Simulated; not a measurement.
**InSiNH6: an energy map over bond length N1–Si2 and dihedral H4–N1–Si2–In3**

How does the energy of H6InNSi, SMILES N[SiH2][InH2] change over two coordinates at once? A grid of runs gives the map.

Program: an electronic-structure code. Level of theory: RKS PBE-D4/def2-SVP. These are calculated values, not measurements.

## (1) The starting structure

9 atoms, charge 0, spin multiplicity 1.

Atoms are counted from 1 here; the program's logs count them from 0.

Bond lengths: N1–Si2 1.758 Å, N1–H4 1.024 Å, N1–H5 1.025 Å, Si2–In3 2.597 Å, Si2–H6 1.509 Å, Si2–H7 1.523 Å, In3–H8 1.760 Å, In3–H9 1.754 Å. Angles: Si2–N1–H4 117.3°, Si2–N1–H5 118.1°, H4–N1–H5 109.5°, N1–Si2–In3 106.9°, N1–Si2–H6 106.6°, N1–Si2–H7 116.9°, In3–Si2–H6 111.7°, In3–Si2–H7 109.8°, H6–Si2–H7 105.0°, Si2–In3–H8 119.7°, Si2–In3–H9 123.7°, H8–In3–H9 116.6°.

As a file:

```xyz
9

N    -0.9410    0.5770   -1.3043
Si    0.4085    0.7424   -0.1902
In    0.2710   -1.2532    1.4655
H    -1.0503   -0.3231   -1.7802
H    -1.1158    1.3384   -1.9677
H     0.2271    2.0645    0.5142
H     1.8021    0.8095   -0.8014
H    -0.5252   -2.7428    0.9711
H     0.9235   -1.2128    3.0930
```

This geometry comes from a loose relaxation at PBE in a small basis, which is not shown.

## (3) Plan of the scan

First coordinate, bond length N1–Si2: 15 values from 1.512 to 2.461 Å. Second coordinate, dihedral H4–N1–Si2–In3: 15 values from −180 to 156 °, periodic.

Nothing else is relaxed (all other coordinates rigid). Energies count from the relaxed molecule at the same level. Points are written as (first, second).

(The set-up runs are not shown.)

## (4) Point (1.783 Å, −60°)

input.yaml reads:

```yaml
crystal:
  periodic: [false, false, false]
  atoms:
    - { symbol: "N", position_ang: [-0.941288, 0.577284, -1.30768] }
    - { symbol: Si, position_ang: [0.423245, 0.744692, -0.17229] }
    - { symbol: In, position_ang: [0.106705, -1.05601, 1.67167] }
    - { symbol: H, position_ang: [-1.045448, -0.322473, -1.78507] }
    - { symbol: H, position_ang: [-1.108002, 1.337283, -1.975084] }
    - { symbol: H, position_ang: [0.344406, 2.140756, 0.394658] }
    - { symbol: H, position_ang: [1.824186, 0.637536, -0.759418] }
    - { symbol: H, position_ang: [-0.820532, -2.509403, 1.325593] }
    - { symbol: H, position_ang: [0.766864, -0.90993, 3.289572] }
basis:
  gaussian: { orbitals: def2-SVP }
hamiltonian:
  xc: pbe
  dispersion: d4
output:
  forces: true
```

Launch:

```bash
$ dft run input.yaml --threads 1 --pin off --max-ram 2560MiB --backend cpu --events-out ev --progress --plain --runs-dir out
```

The session goes on with these runs: all other points of the grid.

Before running it: what results should come out? Wanted: lowest point; highest computed point; dipole moment; largest force on an atom.

As calculated:

```
                       quantity                                                                         value
                   lowest point                                                     (1.783 Å, −60°), 0.011 eV
         highest computed point                                    (2.461 Å, −180°), 2.37 eV above the lowest
              dipole moment (D)  0.43 at (2.122 Å, 60°) to 3.20 at (1.512 Å, −108°); 1.55 at the lowest point
largest force on an atom (eV/Å)  0.4 at (1.783 Å, −108°) to 11.2 at (1.512 Å, −108°); 0.5 at the lowest point
        time for the whole task                                               15 min on 1 thread, shared host
```

In words: The lowest computed point is at (1.783 Å, −60°), 0.011 eV from the relaxed molecule at the same level. The grid is coarse, so the true minimum lies between grid points and may sit elsewhere than the lowest one. There is a further well near (1.783 Å, 108°) (0.08 eV above the lowest at that grid point). The highest computed point, (2.461 Å, −180°), lies 2.37 eV above the lowest. On the interpolated surface the easiest way out of the lowest well to the well at (1.783 Å, 108°) passes a barrier of about 0.16 eV. Round the minimum the two coordinates are nearly uncoupled.

Hardware used for the timed run behind this: one thread of Arm Neoverse V1. The machine was shared with other jobs. The program was a development build.
